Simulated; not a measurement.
# GeCl2: the cost of one run

Method: DFT PBE+D3(BJ), scalar-relativistic, plane waves, PAW.

2 further runs of the same task are left out: 1 that didn't finish, 1 set aside as unsound or not needed.

**1. The system as given**

Symmetry: P6_3/mmc, No. 194, hexagonal system. Conventional cell: a = 3.881 Å, b = 3.881 Å, c = 13.233 Å, α = 90.00°, β = 90.00°, γ = 120.00°. Around Ge (site symmetry -3m) lie 6 Cl at 2.69 Å. Around Cl (site symmetry 3m) lie 3 Ge at 2.69 Å.

As a file:

```
CELL_PARAMETERS angstrom
3.88077 0.00000 0.00000
-1.94039 3.36085 0.00000
0.00000 0.00000 13.23334
ATOMIC_POSITIONS crystal
Ge 0.00000 0.00000 0.00000
Ge 0.00000 0.00000 0.50000
Cl 0.66667 0.33333 0.88721
Cl 0.33333 0.66667 0.11279
Cl 0.66667 0.33333 0.61279
Cl 0.33333 0.66667 0.38721
```

It is the end of an earlier relaxation with the same method, from a generated guess; it is a trial structure. At a tolerance of 0.02 Å it has space group P6_3/mmc (No. 194); it has 28.77 Å³/atom, an uncorrected energy of -0.88 eV/atom over the elements.

**2. Bands, states and charges**

input.yaml

```yaml
crystal:
  lattice:
    - [3.8807723994, 0.0, 0.0]
    - [-1.9403861997, 3.3608474842, 0.0]
    - [0.0, 0.0, 13.2333395509]
  atoms:
    - { symbol: Ge, position: [0.0, 0.0, 0.0] }
    - { symbol: Ge, position: [0.0, 0.0, 0.5] }
    - { symbol: Cl, position: [0.6666666667, 0.3333333333, 0.887213338] }
    - { symbol: Cl, position: [0.3333333333, 0.6666666667, 0.112786662] }
    - { symbol: Cl, position: [0.6666666667, 0.3333333333, 0.612786662] }
    - { symbol: Cl, position: [0.3333333333, 0.6666666667, 0.387213338] }
basis:
  ecutwfc: 420
kpoints:
  mp_grid: { grid: [6, 6, 2] }
  band_path:
    path:
      - [[0.0, 0.0, 0.0], [0.5, 0.0, 0.0], [0.33333333, 0.33333333, 0.0], [0.0, 0.0, 0.0], [0.0, 0.0, 0.5], [0.5, 0.0, 0.5], [0.33333333, 0.33333333, 0.5], [0.0, 0.0, 0.5]]
      - [[0.5, 0.0, 0.5], [0.5, 0.0, 0.0]]
      - [[0.33333333, 0.33333333, 0.5], [0.33333333, 0.33333333, 0.0]]
    npoints: 14
hamiltonian:
  xc: pbe
  dispersion: d3bj
scf:
  occupations: { method: gaussian, width: 0.02 }
  n_extra_bands: 15
output:
  forces: true
  stress: true
  eigenvalues: true
  populations: true
  dos: { projected: true, de: 0.02, nscf_kmesh: { grid: [9, 9, 3] } }
  bader: true
  write_density: true
  write_potential: true
  elf: true
  volumetric_format: npy
```

Started as:

```
$ dft run input.yaml --threads 1 --pin off --max-ram 2048MiB --backend cpu --events-out ev --progress --plain --runs-dir out
```

**Question.** How long does this run take on 1 thread of Arm Neoverse V2, shared host, and how much memory does it need?

About 54 s, with a peak of 0.68 GiB.
